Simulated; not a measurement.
# RbPt3: a trial structure relaxed

Where does RbPt3 go from the start given, Ni3Sn (D0_19) type (P6_3/mmc, No. 194)?

Method: DFT PBE, scalar-relativistic, plane waves, PAW.

### 1 The system as given

Symmetry: P6_3/mmc, No. 194, hexagonal system. The conventional cell has a = 6.324 Å, b = 6.324 Å, c = 5.076 Å, α = 90.00°, β = 90.00°, γ = 120.00°. Rb (site symmetry -6m2) has 12 Pt at 3.12 to 3.16 Å as nearest neighbours. Around Pt (site symmetry mm2) lie 4 Rb at 3.12 to 3.16 Å and 8 Pt at 3.13 to 3.17 Å.

Structure file:

```cif
data_structure
_symmetry_space_group_name_H-M 'P 1'
_symmetry_Int_Tables_number 1
_cell_length_a 6.3242
_cell_length_b 6.3242
_cell_length_c 5.0762
_cell_angle_alpha 90.000
_cell_angle_beta 90.000
_cell_angle_gamma 120.000
_cell_volume 175.83
loop_
_atom_site_label
_atom_site_type_symbol
_atom_site_fract_x
_atom_site_fract_y
_atom_site_fract_z
_atom_site_occupancy
Rb1 Rb 0.33333 0.66667 0.25000 1
Rb2 Rb 0.66667 0.33333 0.75000 1
Pt1 Pt 0.83300 0.66600 0.25000 1
Pt2 Pt 0.16700 0.83300 0.75000 1
Pt3 Pt 0.33400 0.16700 0.25000 1
Pt4 Pt 0.16700 0.33400 0.75000 1
Pt5 Pt 0.83300 0.16700 0.25000 1
Pt6 Pt 0.66600 0.83300 0.75000 1
```

### 2 Quick check of gap, pressure and forces

Input file input.yaml:

```yaml
crystal:
  lattice:
    - [6.324229792, 0.0, 0.0]
    - [-3.162114896, 5.4769436592, 0.0]
    - [0.0, 0.0, 5.0761701881]
  atoms:
    - { symbol: Rb, position: [0.3333333333, 0.6666666667, 0.25] }
    - { symbol: Rb, position: [0.6666666667, 0.3333333333, 0.75] }
    - { symbol: Pt, position: [0.833, 0.666, 0.25] }
    - { symbol: Pt, position: [0.167, 0.833, 0.75] }
    - { symbol: Pt, position: [0.334, 0.167, 0.25] }
    - { symbol: Pt, position: [0.167, 0.334, 0.75] }
    - { symbol: Pt, position: [0.833, 0.167, 0.25] }
    - { symbol: Pt, position: [0.666, 0.833, 0.75] }
basis:
  ecutwfc: 420
kpoints:
  mp_grid: { grid: [3, 3, 4] }
hamiltonian:
  xc: pbe
scf:
  occupations: { method: gaussian, width: 0.1 }
  lower_state_search: "off"
output:
  forces: true
  stress: true
  eigenvalues: true
```

The run is started by

```sh
$ dft run input.yaml --threads 1 --pin off --max-ram 2560MiB --backend cpu --events-out ev --progress --plain --runs-dir out
```

Standard output (excerpt; [...] marks lines left out):

```text
[...]
SCF converged after 8 iterations
Free energy (F): -81665.886233 eV
[...]
E sigma→0 (E₀):  -81665.865195 eV
Entropy (-TS):   -0.042075 eV (-5.259 meV/atom)
Fermi energy:    12.924074 eV
[...]
--- Forces (eV/Å), atoms counted from 1 ---
  atom   1  Rb    -0.00000000     0.00000000    -0.00000000
  atom   2  Rb     0.00000000    -0.00000000     0.00000000
  atom   3  Pt    -0.00000000     1.13653806     0.00000000
  atom   4  Pt    -0.98427083     0.56826903     0.00000000
  atom   5  Pt    -0.98427083    -0.56826903    -0.00000000
  atom   6  Pt    -0.00000000    -1.13653806    -0.00000000
  atom   7  Pt     0.98427083    -0.56826903    -0.00000000
  atom   8  Pt     0.98427083     0.56826903     0.00000000
[...]
--- Stress (GPa, compression-positive) ---
       -9.414977       0.000000       0.000000
        0.000000      -9.414977       0.000000
        0.000000       0.000000      -7.903677
  P = ⅓ Tr σ = -8.9112 GPa (-89.112 kbar)
--- Band table (eV; the first three rows and the last of 9) ---
[...]
```

Wall time 5.8 s (1 thread of Intel Xeon 6975P-C (Granite Rapids), shared host); peak memory 0.47 GiB.

Read-out: pressure -8.9 GPa, largest force 1.14 eV/Å, gap on this mesh none (metal). Stress or forces are large, so a loose relaxation on a coarse mesh comes first.

(Part 1 of 3 ends here.)
